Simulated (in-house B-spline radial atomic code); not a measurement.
**Pu⁴⁰⁺: Hartree-Fock with and without relativity**

How do the shells of Pu⁴⁰⁺ move when the Schrödinger Hamiltonian gives way to Dirac's?

Program: in-house B-spline radial atomic code version 1. Level of theory: Hartree-Fock averaged over the configuration, non-relativistic (point nucleus) and Dirac-Coulomb (finite nucleus); spherical all-electron atom at the radial basis limit. These are calculated values, not measurements, unless marked.

**1. What is computed**

- element: plutonium (Z = 94)
- charge: +40
- electrons: 54
- configuration: [Kr] 4d10 4f8
- nucleus: point (non-relativistic run); Fermi, rms radius 5.895 fm (Dirac runs)

Outer shells as boxes (Hund's rule):

[Kr] 4d10 4f8
```
[Kr] core
4d [↑↓][↑↓][↑↓][↑↓][↑↓]
4f [↑↓][↑ ][↑ ][↑ ][↑ ][↑ ][↑ ]
```

The boxes draw the filling by Hund's rule, which heavy ions in jj coupling don't follow; these runs average over all states of the configuration.

**2. Non-relativistic run**

Input settings:

```ini
Z = 94
electrons = 54.0
configuration = [Kr] 4d10 4f8
hamiltonian = nr
method = hf
spin_polarised = False
```

**3. Dirac-Coulomb run**

Input settings:

```ini
Z = 94
electrons = 54.0
configuration = [Kr] 4d10 4f8
hamiltonian = dirac
method = hf
spin_polarised = False
nucleus = fermi
rms_radius = 5.8948
mass_number = 244
atomic_mass = 244.064204401
speed_of_light = 137.035999084
```

**4. Dirac-Coulomb run in the lowest jj configuration, 1s2 2s2 2p6 3s2 3p6 3d10 4s2 4p6 4d10 4f-6 4f+2**

In configurations, a minus sign after the shell means j = l − 1/2 and a plus sign j = l + 1/2; the count of electrons follows.

Settings: those of step 3 with these lines changed.

```diff
@@ -2,3 +2,3 @@
 electrons = 54.0
-configuration = [Kr] 4d10 4f8
+configuration = 1s2 2s2 2p6 3s2 3p6 3d10 4s2 4p6 4d10 4f-6 4f+2
 hamiltonian = dirac
```

**Question.** How much does each shell's level and mean radius change with the Dirac Hamiltonian, and the total energy?

The runs gave:

Levels and radii; the Dirac values are averaged over j with the occupations as weights.

| shell | ε non-rel. (eV) | ε Dirac (eV) | <r> non-rel. (bohr) | <r> Dirac (bohr) | change of <r> (%) |
| --- | --- | --- | --- | --- | --- |
| 1s | -107277.3 | -124249.3 | 0.01608 | 0.01323 | -17.77 |
| 2s | -20120.0 | -24842.4 | 0.06722 | 0.05466 | -18.68 |
| 2p | -19510.0 | -21158.9 | 0.05672 | 0.05116 | -9.81 |
| 3s | -6277.63 | -7524.57 | 0.1661 | 0.1419 | -14.58 |
| 3p | -5980.40 | -6474.10 | 0.1575 | 0.1455 | -7.67 |
| 3d | -5434.78 | -5427.04 | 0.1364 | 0.1339 | -1.86 |
| 4s | -2619.18 | -3003.37 | 0.3404 | 0.3003 | -11.77 |
| 4p | -2478.18 | -2635.58 | 0.3378 | 0.3176 | -5.98 |
| 4d | -2218.90 | -2228.84 | 0.3288 | 0.3247 | -1.26 |
| 4f | -1884.19 | -1859.22 | 0.3038 | 0.3063 | +0.82 |

The total energy moves by -2634.35 hartree, or -10 %, between the two Hamiltonians (nuclear size included). The first-order mass-velocity and Darwin terms of the non-relativistic run add up to -2002.46 hartree, 76 % of it. The strongest contraction, averaged over j, is that of 2s (-18.68 %), while 4f expands by 0.82 %, being screened better by the contracted inner s and p shells. Spin-orbit coupling splits the 4f level by 15.536 eV and the 2p level by 4268.28 eV. The lowest jj configuration lies 46.159 eV below the average over the whole configuration. Breit terms add 39.0 hartree and QED terms 28.1 hartree.

Time and hardware: 3 timed runs behind this took 0.09 to 0.89 s of wall time each, on one thread (processor not recorded).
